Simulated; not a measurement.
# Cd5Pt3: what a guessed cell relaxes into, part 4 of 4

Where does this trial cell of Cd5Pt3 go when cell and atoms are let free?

DFT PBE, scalar-relativistic, plane waves, PAW. Earlier steps stand in the parts before.

## Step 5: Changing settings: ecutwfc 36.7 Ry

Contents of input.yaml:

```yaml
crystal:
  lattice:
    - [0.0, 5.9232961617, 5.9232961617]
    - [5.9232961617, 0.0, 5.9232961617]
    - [5.9232961617, 5.9232961617, 0.0]
  atoms:
    - { symbol: Cd, position: [0.25, 0.25, 0.25] }
    - { symbol: Cd, position: [0.6251751965, 0.1244744104, 0.6251751965] }
    - { symbol: Cd, position: [0.6251751965, 0.6251751965, 0.6251751965] }
    - { symbol: Cd, position: [0.1244744104, 0.6251751965, 0.6251751965] }
    - { symbol: Cd, position: [0.6251751965, 0.6251751965, 0.1244744104] }
    - { symbol: Pt, position: [0.0, 0.0, 0.0] }
    - { symbol: Pt, position: [0.5, 0.5, 0.5] }
    - { symbol: Pt, position: [0.75, 0.75, 0.75] }
basis:
  ecutwfc: "36.7 Ry"
kpoints:
  mp_grid: { grid: [6, 6, 6] }
hamiltonian:
  xc: pbe
scf:
  occupations: { method: gaussian, width: 0.1 }
output:
  forces: true
  eigenvalues: true
  stress: true
```

On the command line:

```
dft run input.yaml --threads 1 --pin off --max-ram 2560MiB --backend cpu --events-out ev --progress --plain --runs-dir out
```

The log of the run:

```text
Warning: RAYON_NUM_THREADS=1 ignored (pool sized by the plan → 1); use --threads N
Engine: dft, x86_64-unknown-linux-gnu
Pseudopotentials: kind: paw
Pseudopotential: Cd, paw, valence charge 20, recommended cutoff 420 eV (normal), Cd.paw
Pseudopotential: Pt, paw, valence charge 18, recommended cutoff 420 eV (normal), Pt.paw
Functional definition: PBE
  parameter kappa = 0.804
  parameter beta = 0.06672455060314922
  exchange = pbe_x(kappa = kappa, mu = beta*pi^2/3)
  correlation = pbe_c(beta = beta)
Crystal: 8 atoms, lattice volume = 415.643 Å³
Basis set: ecut = 499.3289376138798 eV, 10489 PW (Γ), exchange–correlation on 128×128×128 points (8 copies of the dense FFT grid, shifted against one another)
Bands: 93, of which v1, the nominal top of the filled ones, is band 77 counted from 1 (76 counted from 0)
Symmetry: 24 space group operations
Space group: F-43m (ITA 216), of the structure as read, at distance tolerance 7.5e-5 Å
k-points: 16 of 216 (time reversal used)
Non-local potential: Cd, projectors of the file, l = 0: 3, l = 1: 2, l = 2: 2, l = 3: 1
Non-local potential: Pt, projectors of the file, l = 0: 3, l = 1: 2, l = 2: 2, l = 3: 1
PAW form: soft (Blöchl's): semilocal exchange-correlation on the pseudo side does not see the compensation charge
PAW one-centre angular grid: Cd, 590 points (default); XC on 64 Gauss nodes
PAW one-centre angular grid: Pt, 590 points (default); XC on 64 Gauss nodes
Initial density: superposition of atomic densities (neutral atoms: chi_scale 0, normalization atom), corrected by the library's trained network
Initial wavefunctions: pseudopotential atomic-orbital guess
Functional: x = pbe(κ = 0.804, μ = 0.2195149727645171), c = pbe(β = 0.06672455060314922)
SCF iter   1: F=—  HF=-78832.747668 eV  |F-HF|=—  |Δ(HF+E_count)|=         —  Δρ=1.45e-2  dr2=4.20e0  ethr=1.77e-3  ⟨swp⟩=6.1  Hψ=5416  notcnv=0  defer=15
preconditioner: auto → LDOS  [metal: Δε(μ)=0.015 eV  Ē_g=8.506 eV  σ=0.100 eV  W_gap=0.08  n_scr=88 (ndim 8)  ℏωp=17.3 eV  f_vac=0.431  D(μ)=9.65/eV (n_scr^D=58)  β→1.0]
SCF iter   2: F=—  HF=-78832.960632 eV  |F-HF|=—  |Δ(HF+E_count)|=   2.13e-1  Δρ=3.53e-2  dr2=1.32e1  ethr=1.77e-3  ⟨swp⟩=2.0  Hψ=1894  notcnv=0  defer=142  recentre
SCF iter   3: F=—  HF=-78832.618842 eV  |F-HF|=—  |Δ(HF+E_count)|=   3.42e-1  Δρ=1.13e-2  dr2=1.88e0  ethr=1.77e-3  ⟨swp⟩=2.0  Hψ=1922  notcnv=0  defer=28
SCF iter   4: F=—  HF=-78832.540266 eV  |F-HF|=—  |Δ(HF+E_count)|=   7.86e-2  Δρ=6.57e-4  dr2=4.62e-3  ethr=1.22e-3  ⟨swp⟩=1.9  Hψ=1397  notcnv=0  defer=42
SCF iter   5: F=—  HF=-78832.542765 eV  |F-HF|=—  |Δ(HF+E_count)|=   2.50e-3  Δρ=1.90e-3  dr2=4.81e-2  ethr=3.00e-6  ⟨swp⟩=2.0  Hψ=2052  notcnv=0  defer=125
SCF iter   6: F=—  HF=-78832.541546 eV  |F-HF|=—  |Δ(HF+E_count)|=   1.22e-3  Δρ=1.55e-4  dr2=1.56e-4  ethr=3.00e-6  ⟨swp⟩=2.0  Hψ=1763  notcnv=0  defer=125
SCF iter   7: F=—  HF=-78832.541549 eV  |F-HF|=—  |Δ(HF+E_count)|=   2.73e-6  Δρ=1.21e-4  dr2=1.41e-4  ethr=1.01e-7  ⟨swp⟩=2.1  Hψ=2181  notcnv=0  defer=125
SCF iter   8: F=—  HF=-78832.541550 eV  |F-HF|=—  |Δ(HF+E_count)|=   1.31e-6  Δρ=3.23e-5  dr2=8.95e-6  ethr=9.16e-8  ⟨swp⟩=1.0  Hψ=1358  notcnv=0  defer=125
SCF iter   9: F=—  HF=-78832.540895 eV  |F-HF|=—  |Δ(HF+E_count)|=   6.55e-4  Δρ=2.68e-5  dr2=6.98e-6  ethr=5.81e-9  ⟨swp⟩=2.0  Hψ=1710  notcnv=0  defer=125
SCF iter  10: F=—  HF=-78832.540895 eV  |F-HF|=—  |Δ(HF+E_count)|=   2.20e-7  Δρ=1.27e-5  dr2=1.47e-6  ethr=4.54e-9  ⟨swp⟩=1.0  Hψ=1358  notcnv=0  defer=125
SCF iter  11: F=—  HF=-78832.540895 eV  |F-HF|=—  |Δ(HF+E_count)|=   4.44e-8  Δρ=7.73e-6  dr2=6.74e-7  ethr=9.52e-10  ⟨swp⟩=2.0  Hψ=1444  notcnv=0  defer=125
SCF iter  12: F=-78832.540895 eV  HF=-78832.540895 eV  |F-HF|=9.21e-8  |Δ(HF+E_count)|=   1.73e-8  Δρ=2.80e-6  dr2=9.76e-8  ethr=6.49e-11  ⟨swp⟩=8.6  Hψ=5860  notcnv=0
SCF 1 converged in 12 iterations: F = -78832.540895 eV  dr2 = 9.76e-8
SCF converged after 12 iterations
Free energy (F): -78832.540895 eV
Harris-Foulkes:  -78832.540895 eV  (|F-HF|=9.21e-8)
Internal energy: -78832.448395 eV  (E = F + TS)
E sigma→0 (E₀):  -78832.494645 eV
Entropy (-TS):   -0.092499 eV (-11.562 meV/atom)
Fermi energy:    3.010245 eV
--- Per-component energies (eV) ---
  E_band       = -4386.004555
  E_kinetic    = 4444.488568
  E_local      = -35615.145916  (includes V_loc(G=0)·N_el)
  E_nonlocal   = 768.437830
  E_hartree    = 15794.767406
  E_xc         = -1657.772305
  E_vxc        = -1999.740599  (∫ρ·V_xc dr)
  E_paw        = -48781.160475  (= ΣΔE_a)
  E_vpaw       = -3573.575161  (= ΣTr[D̂ρ^β])
  E_aug_tail   = 0.000494  (compensation charges beyond the density's cutoff)
  E_ewald      = -13786.063998
  E_smearing   = -0.092499  (= −TS)
  E_closure    = -0.000000  (closes the sum)
  Σ components = -78832.540895   (vs F -78832.540895, Δ=0.00e0)
--- Forces (eV/Å), atoms counted from 1 ---
  atom   1  Cd    -0.00000000     0.00000000     0.00000000
  atom   2  Cd     0.00124764    -0.00124764     0.00124764
  atom   3  Cd    -0.00124764    -0.00124764    -0.00124764
  atom   4  Cd    -0.00124764     0.00124764     0.00124764
  atom   5  Cd     0.00124764     0.00124764    -0.00124764
  atom   6  Pt    -0.00000000     0.00000000     0.00000000
  atom   7  Pt     0.00000000    -0.00000000    -0.00000000
  atom   8  Pt    -0.00000000    -0.00000000     0.00000000
  max |Σ_I F_I| component: 1.21e-17 eV/Å
--- Stress (GPa, compression-positive) ---
        0.021511      -0.000000       0.000000
       -0.000000       0.021511       0.000000
        0.000000       0.000000       0.021511
  P = ⅓ Tr σ = 0.0215 GPa (0.215 kbar)
--- Band table (eV; the first three rows and the last of 16) ---
  k-point 0: bands = ["-98.8893", "-98.8892", "-98.8892", "-98.8892", "-98.3078", "-94.1677", "-94.1406", "-92.4876", "-59.9512", "-59.9512", "-59.9512", "-59.9512", "-59.9512", "-59.9511", "-59.9511", "-59.9511", "-59.9422", "-59.9422", "-59.9422", "-59.9410", "-59.3657", "-59.3657", "-59.3657", "-48.4429", "-48.4429", "-48.4429", "-48.4184", "-48.4184", "-48.4184", "-46.7946", "-46.7946", "-46.7946", "-5.3770", "-5.1827", "-5.1827", "-5.1827", "-4.9812", "-4.9812", "-4.8715", "-4.8715", "-4.8715", "-4.7340", "-4.7340", "-4.7340", "-4.7323", "-4.7323", "-4.7323", "-4.7114", "-4.7114", "-4.6889", "-4.6889", "-4.6889", "-4.1680", "-4.1680", "-4.1665", "-4.1665", "-4.1665", "-1.4201", "0.3033", "0.3399", "0.3399", "0.3399", "0.7569", "0.7569", "0.7569", "0.8596", "0.8596", "1.5494", "1.5494", "1.9806", "2.8016", "2.8016", "2.8016", "2.8540", "2.8540", "3.1211", "3.1211", "3.1211", "3.1319", "4.2901", "4.2901", "4.2901", "6.4726", "6.4726", "6.4726", "6.7033", "6.7033", "8.2390", "8.2391", "8.2391", "8.8171", "8.8496", "8.8496"]
  k-point 1: bands = ["-98.8893", "-98.8892", "-98.8892", "-98.8892", "-98.3078", "-94.1677", "-94.1406", "-92.4876", "-59.9512", "-59.9512", "-59.9512", "-59.9512", "-59.9512", "-59.9511", "-59.9511", "-59.9511", "-59.9422", "-59.9422", "-59.9421", "-59.9411", "-59.3657", "-59.3657", "-59.3657", "-48.4429", "-48.4429", "-48.4428", "-48.4184", "-48.4184", "-48.4184", "-46.7946", "-46.7946", "-46.7946", "-5.3666", "-5.1896", "-5.1813", "-5.1813", "-4.9727", "-4.9727", "-4.8748", "-4.8691", "-4.8691", "-4.7422", "-4.7422", "-4.7343", "-4.7323", "-4.7323", "-4.7323", "-4.7122", "-4.7122", "-4.6944", "-4.6944", "-4.6889", "-4.1680", "-4.1680", "-4.1665", "-4.1664", "-4.1664", "-1.3737", "-0.0380", "0.3374", "0.3374", "0.6045", "0.7679", "0.7679", "0.7863", "0.8925", "0.8925", "1.5155", "1.5155", "1.9290", "2.7793", "2.7793", "2.8071", "2.8496", "2.8496", "2.9904", "3.0656", "3.0656", "3.1660", "4.4259", "4.4259", "4.6311", "6.1798", "6.1798", "6.6616", "7.1841", "7.1841", "7.5474", "8.1010", "8.1010", "8.7160", "8.7160", "8.8670"]
  k-point 2: bands = ["-98.8893", "-98.8892", "-98.8892", "-98.8892", "-98.3078", "-94.1677", "-94.1406", "-92.4876", "-59.9512", "-59.9512", "-59.9512", "-59.9512", "-59.9512", "-59.9511", "-59.9511", "-59.9511", "-59.9422", "-59.9422", "-59.9420", "-59.9412", "-59.3657", "-59.3657", "-59.3657", "-48.4429", "-48.4429", "-48.4428", "-48.4185", "-48.4184", "-48.4184", "-46.7946", "-46.7946", "-46.7946", "-5.3418", "-5.2073", "-5.1785", "-5.1785", "-4.9536", "-4.9536", "-4.8815", "-4.8601", "-4.8601", "-4.7709", "-4.7709", "-4.7348", "-4.7323", "-4.7276", "-4.7276", "-4.7144", "-4.7144", "-4.7035", "-4.7035", "-4.6889", "-4.1680", "-4.1680", "-4.1665", "-4.1663", "-4.1663", "-1.2524", "-0.3758", "0.3328", "0.3328", "0.7215", "0.7797", "0.7797", "0.8838", "0.9910", "0.9910", "1.4236", "1.4236", "1.8019", "2.7091", "2.7091", "2.7687", "2.8509", "2.8509", "2.8830", "3.0051", "3.0051", "3.3365", "4.6469", "4.6469", "5.1984", "6.1254", "6.1254", "6.4869", "7.3043", "7.3043", "7.8200", "8.0399", "8.0399", "8.5868", "8.9017", "8.9017"]
  k-point 15: bands = ["-98.8892", "-98.8892", "-98.8892", "-98.8892", "-98.3078", "-94.1677", "-94.1406", "-92.4876", "-59.9512", "-59.9512", "-59.9512", "-59.9512", "-59.9512", "-59.9512", "-59.9511", "-59.9511", "-59.9422", "-59.9422", "-59.9416", "-59.9416", "-59.3657", "-59.3657", "-59.3657", "-48.4429", "-48.4429", "-48.4427", "-48.4185", "-48.4184", "-48.4184", "-46.7946", "-46.7946", "-46.7946", "-5.2741", "-5.2735", "-5.1717", "-5.1716", "-4.9246", "-4.9227", "-4.8800", "-4.8779", "-4.8220", "-4.8212", "-4.7737", "-4.7736", "-4.7285", "-4.7284", "-4.7201", "-4.7200", "-4.7118", "-4.7113", "-4.7038", "-4.7038", "-4.1681", "-4.1678", "-4.1667", "-4.1662", "-4.1661", "-0.8978", "-0.8738", "0.3166", "0.3169", "0.8195", "0.8222", "0.8758", "0.8775", "1.1752", "1.1914", "1.2110", "1.2141", "1.7860", "2.2359", "2.6063", "2.8433", "2.8547", "2.8628", "2.8665", "2.9185", "3.0541", "3.9171", "4.0264", "5.7437", "5.7529", "6.2948", "6.3258", "6.6425", "6.9094", "7.4016", "7.7502", "7.9463", "7.9689", "8.2746", "8.3938", "8.7995"]
```

Run time: 62 s. Hardware: 1 thread of Intel Xeon at 2.70GHz, shared host; peak memory 1 GiB.

```csv
run,ending,energy change,pressure (GPa),gap (eV),force (eV/Å),cycles,time
step 4,converged,0,0.0,0.00,0.00,-,4.3 min
variant,converged,-1.8 meV/atom,0.0,0.00,0.00,12,62 s
```

Changing the cutoff moves the energy by -1.8 meV/atom. More plane waves (499.329 against 420 eV) lower the energy, so the reference carries at least that much basis error.

## Step 6: Summary of results

This closing draws on all 4 parts. Changes of volume or cell count from the first structure of part 1.

```
                              quantity                                                                         value
symmetry at the end (tolerance 0.05 Å)                                                   space group F-43m (No. 216)
                     conventional cell  a = 11.847 Å, b = 11.847 Å, c = 11.847 Å, α = 90.00°, β = 90.00°, γ = 90.00°
                                volume                                                                 51.96 Å³/atom
              energy over the elements                                                                 +1.10 eV/atom
                       gap on the mesh                                                                  none (metal)
```

What this shows: The space group F-43m (No. 216) is kept, and the volume per atom grows by 151.8 % from the first guess. With a positive formation energy it can't be a ground state. No finished test with a distortion of lower symmetry is shown, so the end may be a saddle point. The runs treat Pt without spin-orbit coupling.
